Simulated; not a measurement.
**MgCd3O4: properties of a relaxed candidate**

The task, for MgCd3O4: see whether it has a gap, which orbitals make up the states near it and how charge is shared, tighten the relaxation and test it by its phonons.

Method: DFT PBE, scalar-relativistic, plane waves, PAW.

1 further run of the same task is left out (it didn't finish). Runs told in other sessions of the task aren't counted.

## 1. Starting point

It takes space group Cmmm (No. 65, orthorhombic). The conventional cell has a = 6.600 Å, b = 9.336 Å, c = 3.286 Å, α = 90.00°, β = 90.00°, γ = 90.00°. Around Mg (site symmetry mmm) lie 6 O at 2.20 to 2.24 Å. Cd (site symmetry 2/m) has 6 O at 2.33 to 2.34 Å in its first shell of neighbours. Around Cd (site symmetry mmm) lie 6 O at 2.42 to 2.47 Å. O (site symmetry 2mm) has 2 Mg at 2.24 Å and 4 Cd at 2.34 to 2.42 Å in its first shell of neighbours. Around O (site symmetry m2m) lie 1 Mg at 2.20 Å and 5 Cd at 2.33 to 2.47 Å.

Structure file:

```cif
data_structure
_symmetry_space_group_name_H-M 'P 1'
_symmetry_Int_Tables_number 1
_cell_length_a 5.7166
_cell_length_b 5.7166
_cell_length_c 3.2863
_cell_angle_alpha 90.000
_cell_angle_beta 90.000
_cell_angle_gamma 109.479
_cell_volume 101.25
loop_
_atom_site_label
_atom_site_type_symbol
_atom_site_fract_x
_atom_site_fract_y
_atom_site_fract_z
_atom_site_occupancy
Mg1 Mg 0.50000 0.50000 0.50000 1
Cd1 Cd 0.00000 0.50000 0.00000 1
Cd2 Cd 0.00000 0.00000 0.50000 1
Cd3 Cd 0.50000 0.00000 0.00000 1
O1 O 0.73162 0.73162 0.00000 1
O2 O 0.73593 0.26407 0.50000 1
O3 O 0.26407 0.73593 0.50000 1
O4 O 0.26838 0.26838 0.00000 1
```

It is the end of an earlier relaxation with the same method, from a generated guess; it needn't be the stable form of this composition. At a tolerance of 0.05 Å it has space group Cmmm (No. 65); it has 12.66 Å³/atom, an uncorrected energy of -1.37 eV/atom over the elements.

## 2. Bands, states and charges

The input, input.yaml:

```yaml
crystal:
  lattice:
    - [3.3001728568, -4.6678028848, 0.0]
    - [3.3001728568, 4.6678028848, 0.0]
    - [0.0, 0.0, 3.2862607383]
  atoms:
    - { symbol: Mg, position: [0.5, 0.5, 0.5] }
    - { symbol: Cd, position: [0.0, 0.5, 0.0] }
    - { symbol: Cd, position: [0.0, 0.0, 0.5] }
    - { symbol: Cd, position: [0.5, 0.0, 0.0] }
    - { symbol: O, position: [0.7316238846, 0.7316238846, 0.0] }
    - { symbol: O, position: [0.7359302707, 0.2640697293, 0.5] }
    - { symbol: O, position: [0.2640697293, 0.7359302707, 0.5] }
    - { symbol: O, position: [0.2683761154, 0.2683761154, 0.0] }
basis:
  ecutwfc: 420
kpoints:
  mp_grid: { grid: [8, 8, 12] }
  band_path:
    path:
      - [[0.0, 0.0, 0.0], [-0.5, 0.5, 0.0], [-0.37496499, 0.62503501, 0.0]]
      - [[0.37496499, 0.37496499, 0.0], [0.0, 0.0, 0.0], [0.0, 0.0, 0.5], [0.37496499, 0.37496499, 0.5]]
      - [[-0.37496499, 0.62503501, 0.5], [-0.5, 0.5, 0.5], [-0.5, 0.5, 0.0]]
      - [[0.0, 0.0, 0.0], [0.0, 0.5, 0.0], [0.0, 0.5, 0.5], [0.0, 0.0, 0.5], [-0.5, 0.5, 0.5]]
    npoints: 14
hamiltonian:
  xc: pbe
scf:
  occupations: { method: gaussian, width: 0.1 }
  n_extra_bands: 20
output:
  forces: true
  stress: true
  eigenvalues: true
  populations: true
  dos: { projected: true, de: 0.02, nscf_kmesh: { grid: [10, 10, 15] } }
  bader: true
  write_density: true
  write_potential: true
  elf: true
  volumetric_format: npy
```

Run with:

```console
dft run input.yaml --threads 1 --pin off --max-ram 2560MiB --backend cpu --events-out ev --progress --plain --runs-dir out
```

Output:

```text
Warning: RAYON_NUM_THREADS=1 ignored (pool sized by the plan → 1); use --threads N
scf.n_extra_bands = 20 over 47 filled bands (N_el = 94.0): the run solves 67 bands
Engine: dft, x86_64-unknown-linux-gnu
Pseudopotentials: kind: paw
Pseudopotential: Mg, paw, valence charge 10, recommended cutoff 420 eV (normal), Mg.paw
Pseudopotential: Cd, paw, valence charge 20, recommended cutoff 420 eV (normal), Cd.paw
Pseudopotential: O, paw, valence charge 6, recommended cutoff 420 eV (normal), O.paw
Functional definition: PBE
  parameter kappa = 0.804
  parameter beta = 0.06672455060314922
  exchange = pbe_x(kappa = kappa, mu = beta*pi^2/3)
  correlation = pbe_c(beta = beta)
Crystal: 8 atoms, lattice volume = 101.247 Å³
Basis set: ecut = 420 eV, 1971 PW (Γ), exchange–correlation on 80×80×48 points (8 copies of the dense FFT grid, shifted against one another)
Bands: 67, of which v1, the nominal top of the filled ones, is band 47 counted from 1 (46 counted from 0)
Symmetry: 8 space group operations
Space group: Cmmm (ITA 65), of the structure as read, at distance tolerance 4.7e-5 Å
k-points: 147 of 768
Non-local potential: Mg, projectors of the file, l = 0: 3, l = 1: 2, l = 2: 1
Non-local potential: Cd, projectors of the file, l = 0: 3, l = 1: 2, l = 2: 2, l = 3: 1
Non-local potential: O, projectors of the file, l = 0: 2, l = 1: 2, l = 2: 1
PAW form: soft (Blöchl's): semilocal exchange-correlation on the pseudo side does not see the compensation charge
PAW one-centre angular grid: Mg, 110 points (default); XC on 64 Gauss nodes
PAW one-centre angular grid: Cd, 590 points (default); XC on 64 Gauss nodes
PAW one-centre angular grid: O, 110 points (default); XC on 64 Gauss nodes
Initial density: superposition of atomic densities (neutral atoms: chi_scale 0, normalization atom), corrected by the library's trained network
Initial wavefunctions: pseudopotential atomic-orbital guess
Functional: x = pbe(κ = 0.804, μ = 0.2195149727645171), c = pbe(β = 0.06672455060314922)
SCF iter   1: F=—  HF=-28958.023509 eV  |F-HF|=—  |Δ(HF+E_count)|=         —  Δρ=1.15e-3  dr2=7.74e-4  ethr=1.77e-3  ⟨swp⟩=5.2  Hψ=34984  notcnv=0  defer=981
preconditioner: auto → Resta (q_TF=auto, 2.695 Å⁻¹)  ε∞=3.9  [insulator: Δε(μ)=0.351 eV  Ē_g=17.104 eV  σ=0.100 eV  W_gap=0.87  n_scr=32 (ndim 8)  ℏωp=29.1 eV  f_vac=0.000  D(μ)=0.09/eV (n_scr^D=0)  ε∞_Penn≈3.9]
SCF iter   2: F=—  HF=-28958.025234 eV  |F-HF|=—  |Δ(HF+E_count)|=   1.73e-3  Δρ=4.84e-4  dr2=1.41e-4  ethr=8.24e-7  ⟨swp⟩=3.1  Hψ=20936  notcnv=0  defer=1170
SCF iter   3: F=—  HF=-28958.025370 eV  |F-HF|=—  |Δ(HF+E_count)|=   1.35e-4  Δρ=1.47e-4  dr2=1.82e-5  ethr=1.50e-7  ⟨swp⟩=2.3  Hψ=11990  notcnv=0  defer=1170
SCF iter   4: F=—  HF=-28958.025436 eV  |F-HF|=—  |Δ(HF+E_count)|=   6.63e-5  Δρ=2.71e-5  dr2=1.15e-6  ethr=1.94e-8  ⟨swp⟩=2.1  Hψ=11741  notcnv=0  defer=1170
iter 5 did not close the SCF: its close was put off for the readings that it lacked (scf_convergence_deferred on its scf_iter line)
SCF iter   5: F=-28958.025436 eV  HF=-28958.025436 eV  |F-HF|=3.67e-8  |Δ(HF+E_count)|=   1.11e-7  Δρ=8.12e-6  dr2=8.85e-8  ethr=1.22e-9  ⟨swp⟩=2.0  Hψ=13076  notcnv=0  defer=1170
SCF iter   6: F=-28958.025436 eV  HF=-28958.025436 eV  |F-HF|=6.31e-9  |Δ(HF+E_count)|=   8.36e-9  Δρ=2.68e-6  dr2=7.74e-9  ethr=9.41e-11  ⟨swp⟩=12.7  Hψ=72523  notcnv=0
SCF 1 converged in 6 iterations: F = -28958.025436 eV  dr2 = 7.74e-9
NSCF: frozen V_eff on 158 k-points
NSCF: frozen V_eff on 248 k-points
SCF converged after 6 iterations
Free energy (F): -28958.025436 eV
Harris-Foulkes:  -28958.025436 eV  (|F-HF|=6.31e-9)
Internal energy: -28958.024997 eV  (E = F + TS)
E sigma→0 (E₀):  -28958.025216 eV
Entropy (-TS):   -0.000439 eV (-0.055 meV/atom)
Fermi energy:    11.492582 eV
--- Per-component energies (eV) ---
  E_band       = -1429.490157
  E_kinetic    = 2290.260965
  E_local      = -11193.715565  (includes V_loc(G=0)·N_el)
  E_nonlocal   = 394.119957
  E_hartree    = 4979.543438
  E_xc         = -854.363921
  E_vxc        = -1079.092032  (∫ρ·V_xc dr)
  E_paw        = -13179.649552  (= ΣΔE_a)
  E_vpaw       = -1800.159709  (= ΣTr[D̂ρ^β])
  E_aug_tail   = 0.009576  (compensation charges beyond the density's cutoff)
  E_ewald      = -11394.229894
  E_smearing   = -0.000439  (= −TS)
  E_closure    = -0.000000  (closes the sum)
  Σ components = -28958.025436   (vs F -28958.025436, Δ=0.00e0)
--- Forces (eV/Å), atoms counted from 1 ---
  atom   1  Mg     0.00000000    -0.00000000     0.00000000
  atom   2  Cd     0.00000000     0.00000000     0.00000000
  atom   3  Cd    -0.00000000    -0.00000000     0.00000000
  atom   4  Cd     0.00000000    -0.00000000     0.00000000
  atom   5  O     -0.00028854    -0.00000000     0.00000000
  atom   6  O      0.00000000     0.00087506    -0.00000000
  atom   7  O      0.00000000    -0.00087506     0.00000000
  atom   8  O      0.00028854     0.00000000     0.00000000
  max |Σ_I F_I| component: 2.17e-19 eV/Å
--- Stress (GPa, compression-positive) ---
       -0.026330       0.000000       0.000000
        0.000000       0.032944      -0.000000
        0.000000      -0.000000      -0.006575
  P = ⅓ Tr σ = 0.0000 GPa (0.000 kbar)
--- Band table (eV; the first three rows and the last of 147) ---
  k-point 0: bands = ["-89.6176", "-89.0450", "-89.0447", "-62.5197", "-50.7214", "-50.7147", "-50.6888", "-50.1751", "-50.1703", "-50.1415", "-50.1407", "-50.1215", "-50.1161", "-29.2908", "-29.2686", "-29.2629", "-6.0297", "-5.2719", "-5.2374", "-5.1863", "3.6657", "3.7447", "4.0044", "4.0233", "4.0712", "4.1572", "4.3595", "4.5509", "4.6250", "4.8041", "5.0818", "5.1116", "5.1226", "5.1571", "5.3167", "7.0345", "7.0632", "7.4572", "9.0645", "9.0682", "10.0155", "10.0549", "10.0800", "10.4095", "10.4598", "11.3284", "11.3435", "11.4146", "15.4556", "15.7599", "16.0351", "18.7670", "20.0972", "20.1058", "21.6561", "23.0637", "23.5300", "23.5743", "23.7980", "24.9144", "25.5545", "26.2379", "26.6872", "27.1702", "27.3794", "29.0663", "29.2913"]
  k-point 1: bands = ["-89.6176", "-89.0450", "-89.0446", "-62.5197", "-50.7214", "-50.7154", "-50.6887", "-50.1751", "-50.1703", "-50.1422", "-50.1414", "-50.1214", "-50.1160", "-29.2907", "-29.2685", "-29.2638", "-5.9967", "-5.2613", "-5.2410", "-5.1808", "3.7136", "3.7917", "4.0386", "4.0492", "4.0923", "4.1538", "4.3706", "4.5631", "4.6163", "4.8127", "5.0132", "5.0422", "5.0813", "5.1542", "5.2843", "7.0848", "7.1489", "7.4711", "8.9574", "9.1730", "9.6605", "9.9908", "10.0244", "10.3618", "10.3983", "11.0896", "11.3478", "11.8308", "15.6210", "16.0221", "16.2771", "18.6975", "20.1077", "20.1427", "21.3475", "22.8706", "23.0416", "23.6100", "23.8178", "24.8580", "25.3681", "25.5195", "26.8655", "27.0217", "27.7668", "28.9448", "29.3510"]
  k-point 2: bands = ["-89.6175", "-89.0449", "-89.0446", "-62.5195", "-50.7212", "-50.7172", "-50.6886", "-50.1749", "-50.1702", "-50.1441", "-50.1432", "-50.1213", "-50.1159", "-29.2903", "-29.2683", "-29.2663", "-5.9023", "-5.2507", "-5.2345", "-5.1660", "3.8408", "3.9021", "4.0966", "4.1485", "4.1497", "4.1515", "4.3816", "4.5897", "4.6315", "4.8167", "4.8425", "4.8815", "4.9946", "5.1477", "5.2129", "7.1561", "7.4420", "7.5144", "8.6954", "9.0415", "9.3730", "9.8300", "9.8949", "10.2153", "10.4485", "10.5201", "11.1428", "12.6997", "16.0487", "16.6630", "16.9206", "18.4976", "20.1171", "20.2622", "20.4934", "22.0365", "22.4801", "23.6329", "23.7739", "24.3930", "24.7087", "25.3706", "26.1834", "27.0601", "27.8124", "28.4199", "29.1643"]
  k-point 146: bands = ["-89.6172", "-89.0446", "-89.0443", "-62.5191", "-50.7246", "-50.7206", "-50.6879", "-50.1743", "-50.1696", "-50.1516", "-50.1507", "-50.1206", "-50.1152", "-29.2887", "-29.2766", "-29.2675", "-5.3433", "-5.2278", "-5.2181", "-5.2048", "3.6271", "3.7990", "3.9336", "3.9914", "4.1701", "4.2173", "4.3143", "4.6024", "4.8515", "5.0584", "5.0957", "5.1184", "5.3580", "5.3761", "5.5875", "7.0209", "7.0246", "7.0770", "7.6493", "9.0538", "9.0541", "9.0948", "9.0984", "10.4502", "10.6522", "11.3265", "11.4083", "15.4152", "15.4778", "15.6479", "15.8790", "18.7016", "19.7948", "20.4981", "20.5653", "21.6754", "21.8567", "22.9885", "23.1386", "23.2965", "23.8245", "24.8371", "25.0729", "25.4301", "25.4634", "28.3423", "28.6944"]
--- Löwdin populations: 8 sites ---
  site symbol       q [e]
     0     Mg      8.4922
     1     Cd     18.6372
     2     Cd     18.6774
     3     Cd     18.6372
     4      O      7.2219
     5      O      7.2060
     6      O      7.2060
     7      O      7.2219
  spilling = 0.007449 (of n_electrons = 94.000000)
--- Bader charges: 8 sites ---
  site symbol  charge [e]  shift [e]
     0     Mg      1.7271     0.0021
     1     Cd      1.1667     0.0029
     2     Cd      1.1380     0.0022
     3     Cd      1.1668     0.0029
     4      O     -1.3360     0.0012
     5      O     -1.2633     0.0018
     6      O     -1.2633     0.0018
     7      O     -1.3360     0.0012
  estimated error of the sums over rays = 3.3e-4 e
```

Wall time 5.8 min (1 thread of Intel Xeon at 2.50GHz (Skylake/Cascade Lake), shared host); peak memory 1.2 GiB.

Per atom:

| atom | Löwdin electrons | Bader charge (e) | Bader volume (Å³) |
| --- | --- | --- | --- |
| Mg1 | 8.49 | +1.73 | 5.3 |
| Cd2 | 18.64 | +1.17 | 14.0 |
| Cd3 | 18.68 | +1.14 | 15.0 |
| Cd4 | 18.64 | +1.17 | 14.0 |
| O5 | 7.22 | -1.34 | 13.8 |
| O6 | 7.21 | -1.26 | 12.7 |
| O7 | 7.21 | -1.26 | 12.7 |
| O8 | 7.22 | -1.34 | 13.8 |

The Löwdin counts miss 0.70 of the 94 electrons, which the atomic orbitals do not span, so they are no charges.

bands.tsv at the labelled points (eV, zero at the Fermi level; the bands nearest the Fermi level):

```tsv
point	band 44	band 45	band 46	band 47	band 48	band 49	band 50	band 51
Γ	-1.08	-1.03	-0.16	-0.15	-0.08	3.96	4.27	4.54
Y	-1.69	-1.66	-1.19	-0.17	2.90	3.54	5.25	5.99
C0	-1.58	-1.31	-1.26	-0.38	2.91	3.70	4.28	7.15
Σ0	-1.58	-1.31	-1.26	-0.38	2.91	3.70	4.28	7.15
Γ	-1.08	-1.03	-0.16	-0.15	-0.08	3.96	4.27	4.54
Z	-2.13	-1.95	-0.99	-0.18	4.36	4.97	6.05	7.05
A0	-1.24	-1.16	-0.72	-0.23	4.13	4.16	4.83	4.97
E0	-1.24	-1.16	-0.72	-0.23	4.13	4.16	4.83	4.97
T	-1.04	-0.84	-0.17	-0.08	3.92	3.98	4.16	4.39
Y	-1.69	-1.66	-1.19	-0.17	2.90	3.54	5.25	5.99
Γ	-1.08	-1.03	-0.16	-0.15	-0.08	3.96	4.27	4.54
S	-0.99	-0.90	-0.90	-0.80	2.40	2.79	5.13	5.80
R	-1.56	-1.46	-1.35	-1.19	4.42	4.77	5.74	6.38
Z	-2.13	-1.95	-0.99	-0.18	4.36	4.97	6.05	7.05
T	-1.04	-0.84	-0.17	-0.08	3.92	3.98	4.16	4.39
```

Counts of states by energy window (eV from the Fermi level), total and by projection:

```
from  to  total  Cd 5s  Cd 4d  O 2p
  -7  -6  15.53   0.07  14.65  0.68
  -6  -5   0.03   0.00   0.03  0.00
  -5  -4   2.44   0.48   0.34  1.52
  -4  -3   5.38   0.70   0.65  3.59
  -3  -2   5.39   0.13   0.28  4.65
  -2  -1   7.97   0.07   0.54  7.13
  -1   0   2.81   0.01   0.34  2.41
   0   1   0.07   0.03   0.00  0.02
   1   2   0.25   0.10   0.00  0.09
   2   3   0.69   0.31   0.00  0.27
   3   4   1.36   0.73   0.01  0.39
   4   5   1.95   1.02   0.01  0.38
   5   6   2.20   0.98   0.01  0.36
```

Below -7 eV lie 54 or so more states.

Axes a, b and c in the maps are those of this run's conventional cell (a, b, c = 6.600, 9.336, 3.286 Å).

Density in a lattice plane of the grid's cell (edges 6.60 and 9.34 Å, at 0.500 of the third edge), which holds Mg and Cd and O.

Ten even steps from '0' (0.05 e/Å³) to '9' (26.78 e/Å³):
```
4200000020000002
0000000000000000
0000000000000000
0000000010000000
2100000121000001
1000000000000000
0000000000000000
0000000000000000
2000000242000000
9300000494000003
2000000242000000
0000000000000000
0000000000000000
1000000000000000
2100000121000001
0000000010000000
0000000000000000
0000000000000000
4200000020000002
9400000393000004
```
Columns run along the first of these edges and rows up along the second, over one cell in 16 and 20 even steps from the bottom left corner. Atoms in the plane (fractional): Mg at (0.00, 0.50), Mg at (0.50, 0.00), Cd at (0.00, 0.00), Cd at (0.50, 0.50), O at (0.00, 0.26), O at (0.50, 0.76), O at (0.00, 0.74), O at (0.50, 0.24).

ELF in the same plane.

Ten even steps from ' ' (0.03) to '@' (0.91):
```
**++::        --==--        ::++
::..                          ..
::::..      ==##%%##==      ..::
%%%%++..  ..##%%##%%##..  ..++%%
--%%##..  ..##%%--%%##..  ..##%%
##%%##..  ..++%%%%%%++..  ..##%%
%%##==      ..::::::..      ==##
              ..::..            
==--        ::++**++::        --
..==        --##@@##--        ==
==--        ::++**++::        --
              ..::..            
%%##==      ..::::::..      ==##
##%%##..  ..++%%%%%%++..  ..##%%
--%%##..  ..##%%--%%##..  ..##%%
%%%%++..  ..##%%##%%##..  ..++%%
::::..      ==##%%##==      ..::
::..                          ..
**++::        --==--        ::++
@@##--        ==..==        --##
```
Columns run along the first of these edges and rows up along the second, over one cell in 16 and 20 even steps from the bottom left corner. Atoms in the plane (fractional): Mg at (0.00, 0.50), Mg at (0.50, 0.00), Cd at (0.00, 0.00), Cd at (0.50, 0.50), O at (0.00, 0.26), O at (0.50, 0.76), O at (0.00, 0.74), O at (0.50, 0.24).

Both are smooth fields of the valence electrons: close to the nuclei they are not physical.

Outside the cores ELF peaks at 0.84 in the shell around O, 0.6 Å from O.

(Part 1 of 2 ends here.)
